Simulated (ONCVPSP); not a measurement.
# An ONCV potential for tungsten, from input to tests

Task: generate the file, and judge it by its errors in other configurations, its logarithmic derivatives, its ghosts and its cutoff.

The numbers are computed with ONCVPSP 4.0.1.1 (patched build) (PBE, scalar-relativistic, spin-unpolarised reference atom).

**1. Settings**

The settings as typed:

* element: tungsten (W, Z = 74)
* type: optimised norm-conserving Vanderbilt (ONCV)
* frozen core: [Kr] 4d10 4f14
* valence charge: 14
* reference configuration: 5s2 5p6 5d4 6s2
* partial waves: 5s+6s: rc 1.90 bohr, ncon 4, nbas 7, qcut 6.7 1/bohr, 2 projectors; 5p: rc 1.30 bohr, ncon 4, nbas 8, qcut 6.4 1/bohr, 1 projector; 5d: rc 1.90 bohr, ncon 3, nbas 6, qcut 5.1 1/bohr, 2 projectors, debl 1.3 Ha
* local potential: polynomial inside 0.95 bohr (lpopt 5, dvloc0 0 Ha)
* core correction: not asked for

An earlier all-electron run gives the scale for the radii.

All-electron outer shells of the reference configuration (PBE, scalar-relativistic, ld1.x):

| shell | level (eV) | outermost node (bohr) | outermost maximum (bohr) |
| --- | --- | --- | --- |
| 5s | -79.07 | 0.53 | 0.96 |
| 5p | -43.20 | 0.57 | 1.09 |
| 4f | -33.21 | – | 0.43 |
| 6s | -5.71 | 1.28 | 2.67 |
| 5d | -4.48 | 0.63 | 1.49 |
| 6p | -1.36 | 1.54 | 3.75 |

**2. Generating the potential**

The input, W.dat:

```
# ATOM AND REFERENCE CONFIGURATION
# atsym  z   nc   nv     iexc    psfile
  W 74.00   10    4        4      upf
#
#   n    l    f
    1    0    2.00
    2    0    2.00
    2    1    6.00
    3    0    2.00
    3    1    6.00
    3    2   10.00
    4    0    2.00
    4    1    6.00
    4    2   10.00
    4    3   14.00
    5    0    2.00
    5    1    6.00
    5    2    4.00
    6    0    2.00
#
# PSEUDOPOTENTIAL AND OPTIMIZATION
# lmax
    2
#
#   l,   rc,      ep,       ncon, nbas, qcut
    0    1.90    0.00    4    7    6.70
    1    1.30    0.00    4    8    6.40
    2    1.90    0.00    3    6    5.10
#
# LOCAL POTENTIAL
# lloc, lpopt,  rc(5),   dvloc0
    4    5    0.95    0.00
#
# VANDERBILT-KLEINMAN-BYLANDER PROJECTORs
# l, nproj, debl
    0    2    1.80
    1    1    2.30
    2    2    1.30
#
# MODEL CORE CHARGE
# icmod, fcfact, rcfact
    0    0.00    0.00
#
# LOG DERIVATIVE ANALYSIS
# epsh1, epsh2, depsh
   -4.00    5.00    0.02
#
# OUTPUT GRID
# rlmax, drl
    6.00    0.01
#
# TEST CONFIGURATIONS
# ncnf
    4
# nvcnf
#   n    l    f
    4
    5    0    2.00
    5    1    6.00
    5    2    4.00
    6    0    1.00
#
    4
    5    0    2.00
    5    1    6.00
    5    2    4.00
    6    0    0.00
#
    4
    5    0    2.00
    5    1    6.00
    5    2    3.00
    6    0    0.00
#
    4
    5    0    1.00
    5    1    6.00
    5    2    4.00
    6    0    2.00
#
```

Command:

```sh
$ oncvpsp.x < W.dat > W.out
```

Output in W.out (without the consistency checks and plot data):

```text
ONCVPSP  (Optimized Norm-Conservinng Vanderbilt PSeudopotential)
scalar-relativistic version 4.0.1.1, modified

#   n    l    f        energy (Ha)
    1    0    2.00    -2.5540165E+03
    2    0    2.00    -4.4081250E+02
    2    1    6.00    -3.8546869E+02
    3    0    2.00    -1.0152223E+02
    3    1    6.00    -8.5135760E+01
    3    2   10.00    -6.6302367E+01
    4    0    2.00    -2.0944040E+01
    4    1    6.00    -1.5570103E+01
    4    2   10.00    -8.7621447E+00
    4    3   14.00    -1.2203271E+00
    5    0    2.00    -2.9058909E+00
    5    1    6.00    -1.5876493E+00
    5    2    4.00    -1.6464925E-01
    6    0    2.00    -2.0995059E-01

Reference configufation results
  iterations    36
  all-electron total energy (Ha)   -1.61425134D+04

Begin loop to  construct optimized pseudo wave functions
and semi-local pseudopoentials for all angular momenta

Calculating optimized projector #   1

 for l=   0

    Fraction of norm inside rc  0.977627
    Optimizing pswf for qcut=   6.70 a_B^-1,  ecut=  22.45 Ha
    Residual kinetic energy error=  1.40D-06 Ha

    Energy error per electron        Cutoff
         Ha          eV             Ha
         0.01000     0.27211       10.22
         0.00100     0.02721       14.93
         0.00010     0.00272       18.10
         0.00001     0.00027       20.33

Calculating optimized projector #   2

 for l=   0

    Fraction of norm inside rc  0.097584
    Optimizing pswf for qcut=   6.70 a_B^-1,  ecut=  22.45 Ha
    Residual kinetic energy error=  5.52D-06 Ha

    Energy error per electron        Cutoff
         Ha          eV             Ha
         0.01000     0.27211        5.90
         0.00100     0.02721       14.67
         0.00010     0.00272       18.57
         0.00001     0.00027       21.98

Calculating optimized projector #   1

 for l=   1

    Fraction of norm inside rc  0.593248
    Optimizing pswf for qcut=   6.41 a_B^-1,  ecut=  20.55 Ha
    Residual kinetic energy error=  5.65D-03 Ha

    Energy error per electron        Cutoff
         Ha          eV             Ha
         0.01000     0.27211       18.15
         0.00100     0.02721       71.22
         0.00010     0.00272      120.51
         0.00001     0.00027      156.91

   Wellstate for l =  2  n =  6
     eigenvalue =   1.1354
     asymptotic potential =   1.6354
     half-point radius =  3.2560

Calculating optimized projector #   1

 for l=   2

    Fraction of norm inside rc  0.517095
    Optimizing pswf for qcut=   5.10 a_B^-1,  ecut=  12.99 Ha
    Residual kinetic energy error=  7.35D-04 Ha

    Energy error per electron        Cutoff
         Ha          eV             Ha
         0.01000     0.27211        9.74
         0.00100     0.02721       12.54
         0.00010     0.00272       32.04
         0.00001     0.00027       52.69

Calculating optimized projector #   2

 for l=   2

    Fraction of norm inside rc  0.210912
    Optimizing pswf for qcut=   5.10 a_B^-1,  ecut=  12.99 Ha
    Residual kinetic energy error=  2.05D-03 Ha

    Energy error per electron        Cutoff
         Ha          eV             Ha
         0.01000     0.27211       10.83
         0.00100     0.02721       13.91
         0.00010     0.00272       23.35
         0.00001     0.00027       39.68

Construct Vanderbilt / Kleinmman-Bylander projectors

B matrix Hermiticity error, ll=   0
   1   2    3.5651E-04

  Orthonormal projector coefficients  1.7348E+01  1.9323E+00

B matrix Hermiticity error, ll=   2
   1   2    1.5337E-04

  Orthonormal projector coefficients  4.2189E+01  3.8306E+00

Pseudoatom total energy  -67.998170

Diagnostic tests using Vanderbilt-Kleinman-Bylander pseudopotentials
  1 or more projectors used as specified by nproj input data

   l    rcore       rmatch      e in        delta e   norm test  slope test

   0   1.9067855   1.9646796  -2.9058909  -0.0000033   1.0000764   1.0000569
   0   1.9067855   1.9646796  -0.2099506   0.0000023   1.0000258   1.0000177

   1   1.3002626   1.3397414  -1.5876493  -0.0000236   0.9999966   1.0000297

   2   1.9067855   1.9646796  -0.1646492  -0.0000294   1.0000408   0.9998771
   2   1.9067855   1.9646796   1.1353508   0.0000184   1.0002370   1.0002370

 Testing for bound ghosts
   n   l    E NL Schr. Eq   E Basis Diag.   E Cutoff

   1   0       -2.905894       -2.905878     52.61
       0                       -2.125049     52.61  WARNING - GHOST(-)
   2   0       -0.209948       -0.185731     52.61

   2   1       -1.587673       -1.586944    131.27

   3   2       -0.164679       -0.159923     50.50

 Testing for highly-localized positive-energy ghosts
       l    <radius>/rc     E Basis Diag.   E Cutoff

       1        0.845583        1.462830    131.27  WARNING - GHOST(+)

       2        0.434755       53.585512     50.50  WARNING - GHOST(+)

Test configuration 0

   n   l     f        eae           eps        diff
   1   0  2.0000-2554.01648257
   2   0  2.0000 -440.81249975
   2   1  6.0000 -385.46869021
   3   0  2.0000 -101.52222840
   3   1  6.0000  -85.13576036
   3   2 10.0000  -66.30236720
   4   0  2.0000  -20.94403960
   4   1  6.0000  -15.57010256
   4   2 10.0000   -8.76214472
   4   3 14.0000   -1.22032709
   5   0  2.0000   -2.90589091   -2.90589426   -3.34D-06
   5   1  6.0000   -1.58764932   -1.58767296   -2.36D-05
   5   2  4.0000   -0.16464925   -0.16467864   -2.94D-05
   6   0  2.0000   -0.20995059   -0.20994828    2.31D-06

    Total energies and differences
      AE_ref= -1.61425134D+04  AE_tst= -1.61425134D+04  dif=  0.00D+00
      PS_ref= -6.79981698D+01  PS_tst= -6.79981698D+01  dif=  4.26D-14
      PSP excitation error= -4.26D-14

Test configuration 1

   n   l     f        eae           eps        diff
   1   0  2.0000-2554.29339267
   2   0  2.0000 -441.08744223
   2   1  6.0000 -385.74369191
   3   0  2.0000 -101.79738334
   3   1  6.0000  -85.41091876
   3   2 10.0000  -66.57739252
   4   0  2.0000  -21.21929772
   4   1  6.0000  -15.84531711
   4   2 10.0000   -9.03722917
   4   3 14.0000   -1.49534176
   5   0  2.0000   -3.18114191   -3.18220786   -1.07D-03
   5   1  6.0000   -1.86379527   -1.86410745   -3.12D-04
   5   2  4.0000   -0.43098130   -0.43095801    2.33D-05
   6   0  1.0000   -0.44766545   -0.44759912    6.63D-05

    Total energies and differences
      AE_ref= -1.61425134D+04  AE_tst= -1.61421869D+04  dif=  3.26D-01
      PS_ref= -6.79981698D+01  PS_tst= -6.76716123D+01  dif=  3.27D-01
      PSP excitation error= -9.55D-05

Test configuration 2

   n   l     f        eae           eps        diff
   1   0  2.0000-2554.61257383
   2   0  2.0000 -441.40399517
   2   1  6.0000 -386.06033646
   3   0  2.0000 -102.11383988
   3   1  6.0000  -85.72738216
   3   2 10.0000  -66.89373317
   4   0  2.0000  -21.53583630
   4   1  6.0000  -16.16181158
   4   2 10.0000   -9.35356450
   4   3 14.0000   -1.81143461
   5   0  2.0000   -3.49679521   -3.49948054   -2.69D-03
   5   1  6.0000   -2.17922323   -2.17999980   -7.77D-04
   5   2  4.0000   -0.73062511   -0.73040926    2.16D-04

    Total energies and differences
      AE_ref= -1.61425134D+04  AE_tst= -1.61416107D+04  dif=  9.03D-01
      PS_ref= -6.79981698D+01  PS_tst= -6.70953892D+01  dif=  9.03D-01
      PSP excitation error= -9.44D-05

Test configuration 3

   n   l     f        eae           eps        diff
   1   0  2.0000-2555.09139038
   2   0  2.0000 -441.88462466
   2   1  6.0000 -386.54100199
   3   0  2.0000 -102.59157382
   3   1  6.0000  -86.20512918
   3   2 10.0000  -67.37199265
   4   0  2.0000  -22.01305344
   4   1  6.0000  -16.63916079
   4   2 10.0000   -9.83111873
   4   3 14.0000   -2.28795387
   5   0  2.0000   -3.96754052   -3.97181754   -4.28D-03
   5   1  6.0000   -2.63955155   -2.64154740   -2.00D-03
   5   2  3.0000   -1.14320517   -1.14308746    1.18D-04

    Total energies and differences
      AE_ref= -1.61425134D+04  AE_tst= -1.61406779D+04  dif=  1.84D+00
      PS_ref= -6.79981698D+01  PS_tst= -6.61626453D+01  dif=  1.84D+00
      PSP excitation error= -5.97D-05

Test configuration 4

   n   l     f        eae           eps        diff
   1   0  2.0000-2554.58536243
   2   0  2.0000 -441.36044808
   2   1  6.0000 -386.01785690
   3   0  2.0000 -102.05953080
   3   1  6.0000  -85.67322978
   3   2 10.0000  -66.84015425
   4   0  2.0000  -21.48413993
   4   1  6.0000  -16.11069236
   4   2 10.0000   -9.30185719
   4   3 14.0000   -1.75113938
   5   0  1.0000   -3.39232747   -3.42320521   -3.09D-02
   5   1  6.0000   -2.04806283   -2.05998676   -1.19D-02
   5   2  4.0000   -0.54395292   -0.54444984   -4.97D-04
   6   0  2.0000   -0.49537087   -0.49675951   -1.39D-03

    Total energies and differences
      AE_ref= -1.61425134D+04  AE_tst= -1.61393742D+04  dif=  3.14D+00
      PS_ref= -6.79981698D+01  PS_tst= -6.48414178D+01  dif=  3.16D+00
      PSP excitation error= -1.76D-02
```

It took 4.9 s on 1 thread of Neoverse-V1, shared host.

All-electron and pseudo partial waves u(r) = r·R(r), from the program's wave files:

```tsv
r (bohr)	5s AE	5s PS	5p AE	5p PS
0.095	0.0903	0.1448	0.1417	0.0154
0.190	0.2761	0.2878	0.2357	0.0587
0.285	-0.4218	0.4270	-0.3218	0.1259
0.380	-0.6098	0.5601	-0.5397	0.2184
0.475	-0.2866	0.6842	-0.3609	0.3365
0.570	0.2023	0.7949	-0.0053	0.4715
0.665	0.6357	0.8872	0.3596	0.6086
0.760	0.9355	0.9562	0.6562	0.7380
0.855	1.0988	0.9977	0.8627	0.8568
0.950	1.1524	1.0095	0.9841	0.9567
1.045	1.1286	0.9920	1.0363	1.0199
1.140	1.0560	0.9481	1.0365	1.0327
1.235	0.9566	0.8826	1.0003	1.0002
1.330	0.8462	0.8017	0.9410	0.9410
1.425	0.7352	0.7119	0.8682	0.8682
1.520	0.6299	0.6198	0.7894	0.7894
1.615	0.5337	0.5303	0.7094	0.7095
1.710	0.4483	0.4475	0.6318	0.6318
1.805	0.3738	0.3737	0.5586	0.5586
1.900	0.3099	0.3099	0.4910	0.4910
1.995	0.2557	0.2557	0.4294	0.4294
2.090	0.2102	0.2102	0.3741	0.3741
2.185	0.1722	0.1721	0.3248	0.3248
2.280	0.1406	0.1406	0.2812	0.2812
2.375	0.1146	0.1146	0.2429	0.2429
2.470	0.0932	0.0931	0.2094	0.2094
```

**3. Transferability, from the output's test configurations**

The tests as a table, with energies relative to 5s2 5p6 5d4 6s2.

| valence configuration | charge | ΔE all-electron (eV) | error AE − PS (meV) |
| --- | --- | --- | --- |
| 5s2 5p6 5d4 6s1 | +1 | 8.883 | -2.6 |
| 5s2 5p6 5d4 6s0 | +2 | 24.563 | -2.6 |
| 5s2 5p6 5d3 6s0 | +3 | 49.946 | -1.6 |
| 5s1 5p6 5d4 6s2 | +1 | 85.421 | -479 |

**4. Logarithmic derivatives**

Taken from the files of the generation run. The phase is arctan(r·R′/R) of the radial function R, unwrapped, with energies in Ha. A pole is an energy at which the radial function vanishes at the test radius. The pseudo phase is shifted by a multiple of π to meet the all-electron one at the reference energy. Levels narrower than the energy grid can be missing from the poles. The last column is the largest difference on the grid between −0.5 and +0.5 Ha.

| channel | radius (bohr) | reference (Ha) | poles AE | poles PS | window around the reference with phases within 0.05 rad (Ha) | largest difference near zero (rad) |
| --- | --- | --- | --- | --- | --- | --- |
| s | 1.93 | -0.21 | -2.72, 4.20 | -2.72, -2.12, 4.19 | above -2.1 | 0.001 |
| p | 1.32 | -1.59 | 1.80 | 0.77, 3.66 | below 0.5 | 0.035 |
| d | 1.93 | -0.16 | 0.99 | 0.99 | the whole range | 0.000 |

Phases (rad) along the scan:

```tsv
E (Ha)	p AE	p PS	d AE	d PS
-3.98	0.687	0.657	1.331	1.331
-3.50	0.394	0.358	1.307	1.307
-3.02	-0.044	-0.076	1.276	1.276
-2.54	-0.521	-0.536	1.231	1.231
-2.06	-0.877	-0.880	1.162	1.162
-1.58	-1.101	-1.101	1.037	1.037
-1.10	-1.242	-1.244	0.744	0.744
-0.62	-1.339	-1.346	-0.123	-0.123
-0.14	-1.408	-1.425	-1.058	-1.058
0.34	-1.461	-1.496	-1.385	-1.385
0.82	-1.503	-1.583	-1.534	-1.534
1.30	-1.539	-1.833	-1.631	-1.631
1.78	-1.570	-4.320	-1.718	-1.718
2.26	-1.598	-4.574	-1.823	-1.823
2.74	-1.625	-4.644	-1.995	-1.994
3.22	-1.651	-4.684	-2.400	-2.396
3.70	-1.677	-4.715	-3.414	-3.402
4.18	-1.705	-4.741	-4.127	-4.119
4.66	-1.735	-4.764	-4.378	-4.372
```

**5. Convergence and ghost test**

Read off the output, the cutoffs (Ha) at which the residual kinetic energy of the hardest occupied pseudo-wave falls to 1 and 0.1 mHa per electron: 71 Ha and 121 Ha.

The program's own ghost test: GHOST(-) flagged for s at -57.8 eV; GHOST(+) flagged for p at 39.8 eV, d at 1458.1 eV.

Cutoff (Ha) at which the first wave of each channel reaches a given error (Ha per electron):

```tsv
error	s	p	d
1.0e-02	10.2	18.1	9.7
3.2e-03	12.8	28.4	11.2
1.0e-03	14.9	71.2	12.5
3.2e-04	16.5	109.7	17.9
1.0e-04	18.1	120.5	32.0
3.2e-05	19.2	128.3	37.9
1.0e-05	20.3	156.9	52.7
```

**6. Outcome**

| quantity | value |
| --- | --- |
| cutoffs for 1 and 0.1 mHa per electron, occupied waves | 71 Ha and 121 Ha |
| bound ghosts | s at -57.83 eV |
| GHOST(+) flags | p at 40 eV (1 near or above the test basis's cutoff) |
| largest test error (AE − PS) | -479 meV, for 5s1 5p6 5d4 6s2 |
| largest phase difference near zero energy, channels read | 0.035 rad |

It has a bound ghost (s), a state that the atom doesn't have, and that rules the file out. By total energies transferability is poor: the largest error is 479 meV on 85.4 eV, for 5s1 5p6 5d4 6s2. That test lies far up in energy; among those under 40 eV, nearer to bonding, the largest error is 2.6 meV. It counts as very hard, with 71 Ha needed at the looser tolerance. At the looser tolerance the 5p wave is the slowest; 5s needs 15 Ha. Of the channels read, p scatters worst near zero energy, by up to 0.04 rad (at the energies tabulated). The pseudo curves have poles with no partner nearby in the atom's: s at -2.12 Ha, p at 0.77 Ha. At positive energy that is a spurious or a displaced resonance. The program also flags highly localised states, GHOST(+) (p). All of this concerns the isolated atom, not yet a solid.
